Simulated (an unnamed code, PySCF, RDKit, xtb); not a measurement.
# C4H9AlS: which of the isomers drawn lies lowest?, part 2 of 2

A sample of isomers of C4H9AlS is drawn. Aim: find which of them has the lowest free energy at 298.15 K, then its properties. The sample is small against all isomers, and the most stable one of this formula need not be in it.

xtb, the unnamed code and PySCF; isolated molecules. Earlier steps stand in the parts before.

## (11) c288b at CCSD(T)/def2-SVP

The input, input.yaml:

```yaml
crystal:
  periodic: [false, false, false]
  atoms:
    - {symbol: C, position_ang: [0.766406, -0.234806, -3.852419]}
    - {symbol: C, position_ang: [1.376611, -0.457066, -2.674797]}
    - {symbol: C, position_ang: [-1.324312, 0.581855, -0.845025]}
    - {symbol: C, position_ang: [1.536768, -0.460333, 0.672879]}
    - {symbol: Al, position_ang: [0.509706, -0.096164, -0.961635]}
    - {symbol: S, position_ang: [2.214410, 1.291694, 0.466313]}
    - {symbol: H, position_ang: [-0.249490, 0.177466, -3.910386]}
    - {symbol: H, position_ang: [1.236740, -0.447157, -4.821994]}
    - {symbol: H, position_ang: [2.394083, -0.875398, -2.733201]}
    - {symbol: H, position_ang: [-1.534547, 1.333889, -1.624136]}
    - {symbol: H, position_ang: [-1.528898, 1.048476, 0.132900]}
    - {symbol: H, position_ang: [-2.059802, -0.231626, -0.977233]}
    - {symbol: H, position_ang: [2.373234, -1.165342, 0.763737]}
    - {symbol: H, position_ang: [0.988826, -0.427908, 1.625828]}
    - {symbol: H, position_ang: [3.155961, 0.999838, -0.461538]}
basis:
  gaussian:
    orbitals: def2-SVP
correlation:
  method: ccsd_t
  frozen_orbitals: {S: 5, C: 1, H: 0, Al: 5}
```

Command:

```bash
$ dft run input.yaml --threads 2 --pin off --max-ram 5220MiB --events-out events.jsonl --progress --plain --runs-dir runs
```

Standard output (excerpt; [...] marks lines left out):

```text
Warning: RAYON_NUM_THREADS=2 ignored (pool sized by the plan → 2); use --threads N
Functional definition: HF
  name "HF"
[...]
1373 factors; integrals over basis functions are off by at most 1.2e-3 eV
[...]
mean field -21655.62429048 eV, -795.8295139658 hartree, gradient 1.4e-6 eV, S^2 0.000000; 0 other end points of the search recorded, 0 dependent functions left out; unrestricted orbitals would lower it
14 core orbitals not correlated: weight in the atoms' cores, before any rotation towards them, 1.000 or more for the frozen orbitals, at most 0.000 for the correlated occupied ones
reference -21655.62429048 eV, -795.8295139658 hartree; 17, 17 occupied and 106, 106 virtual orbitals, 1373 factors
second order -20.39004789 eV of doubles, -0.00000000 eV of singles
cycle   1  -21.69955052 eV  change    -1.3e0 eV  update   1.0e-1
[...]
cycle   9  -22.43384871 eV  change    2.0e-5 eV  update   2.6e-5
perturbative correction -0.75746454 eV, -0.0278363083 hartree
Total energy: -21678.81560372 eV, -796.6817790079 hartree
```

It took 23 s on 2 threads of Intel Xeon Platinum 8259CL at 2.50GHz (Skylake/Cascade Lake), shared host; peak memory 0.93 GiB.

For c288b the log finds that unrestricted Hartree-Fock orbitals lie lower, a sign to watch the closed-shell reference there.

## (12) Putting it together

Energies in kcal/mol from c617a; G adds the thermal terms to the CCSD(T)/def2-SVP + MP2/def2-TZVPP - MP2/def2-SVP energy. The columns left of the relaxed level are at the tight-binding geometries.

| label | SMILES | spin | GFN2-xTB | HF/STO-3G | r2SCAN-D4/def2-SVP | B3LYP-D3(BJ)/def2-SVP | HF/def2-SVP | MP2/def2-SVP | CCSD(T)/def2-SVP + MP2/def2-TZVPP - MP2/def2-SVP | G | share at equilibrium | T1 |
| --- | --- | --- | --- | --- | --- | --- | --- | --- | --- | --- | --- | --- |
| c617a | C=C[CH2][Al]([CH3])[SH] | singlet | 0.0 | 0.0 | 0.0 | 0.0 | 0.0 | 0.0 | 0.0 | 0.0 | 100.0 % | 0.011 |
| c288b | [CH2][CH][Al]1([CH3])[CH2][SH]1 ‡ | singlet | 36.9 | 29.3 | 33.1 | 31.9 | 33.3 | 33.5 | 29.6 | 28.6 | < 0.1 % | 0.011 |
| c145a | [CH2][CH][CH2][AlH]1[CH2][SH]1 ‡ | singlet | 23.6 | 41.9 | 38.9 | 36.9 | 42.7 | 38.7 | 37.5 | 37.1 | < 0.1 % | 0.011 |

‡ marks the bonded skeleton alone, with all bonds drawn single: no Lewis structure was assigned that passes a check against the bond lengths.

Lowest found: c617a, `C=C[CH2][Al]([CH3])[SH]`, a singlet. Bond lengths: C1–C2 1.341 Å, C2–C3 1.491 Å, C3–Al5 1.984 Å, C4–Al5 1.954 Å, Al5–S6 2.191 Å, C1–H7 1.093 Å, C1–H8 1.095 Å, C2–H9 1.099 Å, C3–H10 1.107 Å, C3–H11 1.104 Å, C4–H12 1.105 Å, C4–H13 1.104 Å, C4–H14 1.102 Å, S6–H15 1.358 Å. Some angles: C1–C2–C3 126.5°, C2–C3–Al5 113.3°, C3–Al5–C4 123.5°, C3–Al5–S6 116.7°, C4–Al5–S6 119.8°, C1–C2–H9 117.8°, C3–C2–H9 115.7°, C2–C1–H7 121.4°, C2–C1–H8 121.6°, C2–C3–H10 111.1°.

```xyz
15

C    -1.3091   -2.2306   -2.6734
C    -0.7350   -1.9721   -1.4891
C     0.2498   -0.8906   -1.1990
C     0.3605    2.1314    0.5021
Al   -0.5925    0.7814   -0.5413
S    -2.6879    1.1110   -1.0918
H    -2.0546   -3.0220   -2.7845
H    -1.0423   -1.6682   -3.5748
H    -1.0505   -2.5728   -0.6251
H     0.7967   -0.5943   -2.1145
H     1.0093   -1.2127   -0.4655
H     0.6301    1.7345    1.4970
H     1.3068    2.4193    0.0117
H    -0.2336    3.0459    0.6572
H    -2.7688   -0.0890   -1.7223
```

## (13) Density, orbitals and dipole (PBE0/def2-SVPD)

The input, input.yaml:

```yaml
crystal:
  periodic: [false, false, false]
  atoms:
    - {symbol: C, position_ang: [-1.309075, -2.230644, -2.673367]}
    - {symbol: C, position_ang: [-0.735034, -1.972142, -1.489075]}
    - {symbol: C, position_ang: [0.249838, -0.890564, -1.199003]}
    - {symbol: C, position_ang: [0.360504, 2.131354, 0.502097]}
    - {symbol: Al, position_ang: [-0.592526, 0.781391, -0.541278]}
    - {symbol: S, position_ang: [-2.687897, 1.110982, -1.091797]}
    - {symbol: H, position_ang: [-2.054591, -3.021956, -2.784481]}
    - {symbol: H, position_ang: [-1.042268, -1.668162, -3.574766]}
    - {symbol: H, position_ang: [-1.050508, -2.572799, -0.625131]}
    - {symbol: H, position_ang: [0.796727, -0.594307, -2.114528]}
    - {symbol: H, position_ang: [1.009326, -1.212707, -0.465518]}
    - {symbol: H, position_ang: [0.630115, 1.734504, 1.497022]}
    - {symbol: H, position_ang: [1.306782, 2.419287, 0.011684]}
    - {symbol: H, position_ang: [-0.233569, 3.045929, 0.657153]}
    - {symbol: H, position_ang: [-2.768819, -0.089043, -1.722305]}
basis:
  gaussian:
    orbitals: def2-SVPD
hamiltonian:
  xc: {name: PBE0}
output: {forces: true, orbitals: {seedname: orbitals}}
```

Command:

```bash
$ dft run input.yaml --threads 2 --pin off --max-ram 5220MiB --events-out events.jsonl --progress --plain --runs-dir runs
```

Standard output (excerpt; [...] marks lines left out):

```text
Warning: RAYON_NUM_THREADS=2 ignored (pool sized by the plan → 2); use --threads N
Functional definition: PBE0
  name "PBE0"
[...]
1772 factors; their error is unknown
[...]
mean field -21707.92424165 eV, -797.7515017212 hartree, gradient 2.4e-5 eV, S^2 0.000000; 0 other end points of the search recorded, 0 dependent functions left out
[...]
reference -21707.92429010 eV, -797.7515035017 hartree; 31, 31 occupied and 172, 172 virtual orbitals, 1772 factors
[...]
Atom 10 at     1.009326    -1.212707    -0.465518 Å, force    -0.043405     0.002502    -0.031856 eV/Å
Atom 11 at     0.630115     1.734504     1.497022 Å, force    -0.007647     0.034224    -0.052288 eV/Å
Atom 12 at     1.306782     2.419287     0.011684 Å, force    -0.046673    -0.006861     0.035404 eV/Å
Atom 13 at    -0.233569     3.045929     0.657153 Å, force     0.042622    -0.039325    -0.000761 eV/Å
Atom 14 at    -2.768819    -0.089043    -1.722305 Å, force     0.009906     0.003946     0.007370 eV/Å
Dipole moment:     0.383251    -0.093440     0.110679 e Å
```

It took 9.6 s on 2 threads of Intel Xeon Platinum 8259CL at 2.50GHz (Skylake/Cascade Lake), shared host; peak memory 0.67 GiB.

## (14) Electronic excitations (TD-PBE0/def2-SVPD)

An in-house driver calls PySCF's response routines at TD-PBE0/def2-SVPD; it has no typed input.

Standard output:

```text
coarse grid: 13176 points
cycle   1  E = -797.5896005062  dE =  2.084e-01  |g| = 4.910e-01  |ddm| = 4.852e+00
cycle   2  E = -797.5805418733  dE =  9.059e-03  |g| = 5.279e-01  |ddm| = 1.568e+00
cycle   3  E = -797.6597089356  dE = -7.917e-02  |g| = 2.346e-02  |ddm| = 7.906e-01
cycle   4  E = -797.6597918563  dE = -8.292e-05  |g| = 1.728e-02  |ddm| = 6.806e-02
cycle   5  E = -797.6598737569  dE = -8.190e-05  |g| = 4.873e-03  |ddm| = 3.046e-02
cycle   6  E = -797.6598793984  dE = -5.642e-06  |g| = 1.627e-03  |ddm| = 8.353e-03
final grid: 116816 points
cycle   7  E = -797.7515605646  dE = -1.863e-05  |g| = 9.441e-03  |ddm| = 1.080e-01
cycle   8  E = -797.7515403280  dE =  2.024e-05  |g| = 1.258e-02  |ddm| = 3.142e-02
cycle   9  E = -797.7515857079  dE = -4.538e-05  |g| = 1.660e-03  |ddm| = 1.850e-02
cycle  10  E = -797.7515864552  dE = -7.473e-07  |g| = 1.578e-04  |ddm| = 2.378e-03
cycle  11  E = -797.7515864615  dE = -6.287e-09  |g| = 6.058e-05  |ddm| = 4.185e-04
cycle  12  E = -797.7515864627  dE = -1.144e-09  |g| = 1.370e-05  |ddm| = 1.466e-04
cycle  13  E = -797.7515864627  dE = -5.389e-11  |g| = 3.995e-06  |ddm| = 3.849e-05
converged SCF energy = -797.7515864627

Static polarisability (au): isotropic 99.353, principal 79.716 97.887 120.457

Singlet excitations
state   eV       nm        f      main configurations
  1   4.9756    249.2   0.00543   H->L 0.97
  2   5.4785    226.3   0.04361   H->L+1 0.97
  3   5.8300    212.7   0.03823   H-1->L 0.91
  4   6.0093    206.3   0.05810   H-1->L+1 0.95
  5   6.2333    198.9   0.00318   H-2->L 0.95
  6   6.3246    196.0   0.15595   H->L+2 0.81
  7   6.6964    185.2   0.00812   H-1->L+2 0.51, H-1->L+3 0.29
  8   6.7479    183.7   0.09040   H->L+4 0.79

Triplet excitations (Tamm-Dancoff, eV): 4.0022 4.8575 4.9929
```

The roots found:

| excited state | energy (eV) | strength |
| --- | --- | --- |
| 1 | 4.976 | 0.0054 |
| 2 | 5.479 | 0.0436 |
| 3 | 5.830 | 0.0382 |
| 4 | 6.009 | 0.0581 |
| 5 | 6.233 | 0.0032 |
| 6 | 6.325 | 0.1560 |
| 7 | 6.696 | 0.0081 |
| 8 | 6.748 | 0.0904 |

## (15) NMR shieldings (GIAO PBE0/pcSseg-1)

An in-house driver calls PySCF's response routines at GIAO PBE0/pcSseg-1; it has no typed input.

Standard output:

```text
coarse grid: 13176 points
cycle   1  E = -797.8911909416  dE =  2.595e-01  |g| = 5.147e-01  |ddm| = 3.385e+00
cycle   2  E = -797.8823259325  dE =  8.865e-03  |g| = 5.586e-01  |ddm| = 9.791e-01
cycle   3  E = -797.9663959395  dE = -8.407e-02  |g| = 2.498e-02  |ddm| = 5.153e-01
cycle   4  E = -797.9664650753  dE = -6.914e-05  |g| = 1.931e-02  |ddm| = 4.346e-02
cycle   5  E = -797.9665600345  dE = -9.496e-05  |g| = 5.455e-03  |ddm| = 2.094e-02
cycle   6  E = -797.9665661148  dE = -6.080e-06  |g| = 2.522e-03  |ddm| = 6.147e-03
final grid: 116816 points
cycle   7  E = -798.0030153754  dE = -1.414e-05  |g| = 1.056e-02  |ddm| = 2.748e-02
cycle   8  E = -798.0029887949  dE =  2.658e-05  |g| = 1.440e-02  |ddm| = 2.259e-02
cycle   9  E = -798.0030443231  dE = -5.553e-05  |g| = 1.950e-03  |ddm| = 1.360e-02
cycle  10  E = -798.0030453228  dE = -9.998e-07  |g| = 1.442e-04  |ddm| = 1.644e-03
cycle  11  E = -798.0030453275  dE = -4.631e-09  |g| = 5.626e-05  |ddm| = 1.842e-04
cycle  12  E = -798.0030453283  dE = -8.645e-10  |g| = 1.727e-05  |ddm| = 7.620e-05
converged SCF energy = -798.0030453283

GIAO shielding tensors (ppm)
atom      isotropic    diamagn.    paramagn.     s11        s22        s33       span
  0 C       66.797     253.131    -186.334    -45.452     90.426    155.417    200.869
  1 C       37.480     255.896    -218.416    -87.129     37.964    161.605    248.734
  2 C      159.655     254.343     -94.688    138.473    155.839    184.654     46.181
  3 C      194.320     253.100     -58.780    186.012    196.858    200.088     14.076
  4 Al     287.153     799.870    -512.716    235.358    291.325    334.777     99.419
  5 S      687.801    1059.371    -371.569    513.410    709.912    840.083    326.673
  6 H       26.076      27.460      -1.384     22.728     25.555     29.943      7.214
  7 H       26.252      30.289      -4.037     22.398     25.747     30.610      8.212
  8 H       25.328      31.433      -6.106     22.798     25.616     27.569      4.771
  9 H       29.872      32.671      -2.799     26.384     28.801     34.431      8.047
 10 H       29.677      33.228      -3.550     25.575     28.502     34.955      9.380
 11 H       31.504      31.313       0.191     27.214     28.390     38.907     11.694
 12 H       31.474      30.423       1.051     27.170     28.552     38.700     11.531
 13 H       31.106      29.219       1.887     26.003     29.107     38.208     12.205
 14 H       28.710      31.543      -2.833     20.255     26.598     39.276     19.021
```

Isotropic shieldings (absolute, not shifts):

| atoms | shielding (ppm) |
| --- | --- |
| C1 | 66.8 |
| C2 | 37.5 |
| C3 | 159.7 |
| C4 | 194.3 |
| Al5 | 287.2 |
| S6 | 687.8 |
| H7 | 26.08 |
| H8 | 26.25 |
| H9 | 25.33 |
| H10 | 29.87 |
| H11 | 29.68 |
| H12 | 31.50 |
| H13 | 31.47 |
| H14 | 31.11 |
| H15 | 28.71 |

## (16) The cation at the same geometry (PBE0/def2-SVPD)

input.yaml, as its differences from that of step 13:

```diff
@@ -19,6 +19,5 @@
 basis:
-  gaussian:
-    orbitals: def2-SVPD
-hamiltonian:
-  xc: {name: PBE0}
-output: {forces: true, orbitals: {seedname: orbitals}}
+  gaussian: {orbitals: def2-SVPD}
+total_charge: 1
+magnetization: {spin_polarized: true, initial_magnetization: 1}
+hamiltonian: {xc: pbe0}
```

Command:

```bash
$ dft run input.yaml --threads 2 --pin off --max-ram 5220MiB --events-out events.jsonl --progress --plain --runs-dir runs
```

Standard output (excerpt; [...] marks lines left out):

```text
Warning: RAYON_NUM_THREADS=2 ignored (pool sized by the plan → 2); use --threads N
[... 2 set-up lines as earlier in the session ...]
[...]
1772 factors; their error is unknown
[...]
mean field -21699.26387851 eV, -797.4332392459 hartree, gradient 4.5e-6 eV, S^2 0.763061; 5 other end points of the search recorded, 0 dependent functions left out
reference -21699.26392698 eV, -797.4332410270 hartree; 31, 30 occupied and 172, 173 virtual orbitals, 1772 factors
Total energy: -21699.26392698 eV, -797.4332410270 hartree
```

It took 28 s on 2 threads of Intel Xeon Platinum 8259CL at 2.50GHz (Skylake/Cascade Lake), shared host; peak memory 0.85 GiB.

Difference from the parent: 8.66 eV.

## (17) The anion at the same geometry (PBE0/def2-SVPD)

input.yaml, as its differences from that of step 16:

```diff
@@ -19,5 +19,11 @@
 basis:
-  gaussian: {orbitals: def2-SVPD}
-total_charge: 1
-magnetization: {spin_polarized: true, initial_magnetization: 1}
-hamiltonian: {xc: pbe0}
+  gaussian:
+    orbitals: def2-SVPD
+total_charge: -1
+magnetization:
+  spin_polarized: true
+  initial_magnetization: 1
+hamiltonian:
+  xc: {name: PBE0}
+scf:
+  lower_state_search: "off"
```

Command:

```bash
$ dft run input.yaml --threads 2 --pin off --max-ram 5220MiB --events-out events.jsonl --progress --plain --runs-dir runs
```

Standard output (excerpt; [...] marks lines left out):

```text
Warning: RAYON_NUM_THREADS=2 ignored (pool sized by the plan → 2); use --threads N
[... 2 set-up lines as earlier in the session ...]
[...]
1772 factors; their error is unknown
[...]
mean field -21707.35873148 eV, -797.7307196056 hartree, gradient 8.9e-6 eV, S^2 0.751066; 0 other end points of the search recorded, 0 dependent functions left out
reference -21707.35878127 eV, -797.7307214353 hartree; 32, 31 occupied and 171, 172 virtual orbitals, 1772 factors
Total energy: -21707.35878127 eV, -797.7307214353 hartree
Checks for a lower state left out: stability, starts, cluster_reference, orbital_swaps, neighbouring_geometries, increment
```

It took 14 s on 2 threads of Intel Xeon Platinum 8259CL at 2.50GHz (Skylake/Cascade Lake), shared host; peak memory 0.86 GiB.

Parent less the species with the added electron: -0.57 eV. The extra electron isn't bound at this geometry, so the number measures the basis, not the molecule.

## (18) The triplet at the same geometry (PBE0/def2-SVPD)

input.yaml, as its differences from that of step 17:

```diff
@@ -21,9 +21,6 @@
     orbitals: def2-SVPD
-total_charge: -1
 magnetization:
   spin_polarized: true
-  initial_magnetization: 1
+  initial_magnetization: 2
 hamiltonian:
-  xc: {name: PBE0}
-scf:
-  lower_state_search: "off"
+  xc: pbe0
```

Command:

```bash
$ dft run input.yaml --threads 2 --pin off --max-ram 5220MiB --events-out events.jsonl --progress --plain --runs-dir runs
```

Standard output (excerpt; [...] marks lines left out):

```text
Warning: RAYON_NUM_THREADS=2 ignored (pool sized by the plan → 2); use --threads N
[... 2 set-up lines as earlier in the session ...]
[...]
1772 factors; their error is unknown
[...]
mean field -21703.95225591 eV, -797.6055339376 hartree, gradient 2.3e-5 eV, S^2 2.008324; 2 other end points of the search recorded, 0 dependent functions left out
reference -21703.95230518 eV, -797.6055357483 hartree; 32, 30 occupied and 171, 173 virtual orbitals, 1772 factors
Total energy: -21703.95230518 eV, -797.6055357483 hartree
```

Wall time 16 s (2 threads of Intel Xeon Platinum 8259CL at 2.50GHz (Skylake/Cascade Lake), shared host); peak memory 0.85 GiB.

It lies 3.97 eV above the singlet.

## (19) Outcome

This closing draws on all 2 parts.

| quantity | value |
| --- | --- |
| lowest structure found | C=C[CH2][Al]([CH3])[SH], singlet |
| next finalist | [CH2][CH][Al]1([CH3])[CH2][SH]1 ‡, singlet, 28.6 kcal/mol higher in G |
| share at equilibrium, among the finalists | 100.0 % |
| funnel | 10 starts, 9 minima at GFN2-xTB, 8 screening runs, 3 relaxed, 3 ranked |
| dipole moment (PBE0/def2-SVPD) | 1.97 D |
| HOMO energy (PBE0/def2-SVPD) | -6.83 eV |
| LUMO energy (PBE0/def2-SVPD) | -0.69 eV |
| HOMO–LUMO gap (PBE0/def2-SVPD) | 6.14 eV |
| lowest excitation (TD-PBE0/def2-SVPD) | 4.98 eV (f = 0.005) |
| strongest of the states computed, same level | 6.32 eV (f = 0.156) |
| lowest triplet excitation, same level, Tamm-Dancoff | 4.00 eV |
| vertical ionisation energy | 8.66 eV |
| vertical electron affinity | -0.57 eV (unbound: the value depends on the basis) |
| vertical triplet less singlet | +3.97 eV |

The lowest structure found is `C=C[CH2][Al]([CH3])[SH]`. The margin of 28.6 kcal/mol over the next finalist is beyond the usual error of the last level; it says nothing of structures that weren't ranked. GFN2-xTB, HF/STO-3G, r2SCAN-D4/def2-SVP, B3LYP-D3(BJ)/def2-SVP, HF/def2-SVP and MP2/def2-SVP already put its bonding pattern lowest among the structures in one piece. 3 minima inside the window were never screened. The search is not exhaustive (a finite list of starts, one conformer a finalist), so a lower isomer can't be ruled out. Only 3 drawn patterns were tried, so whole families of isomers are missing, and the result ranks this sample alone.

‡ marks the bonded skeleton alone, with all bonds drawn single: no Lewis structure was assigned that passes a check against the bond lengths.
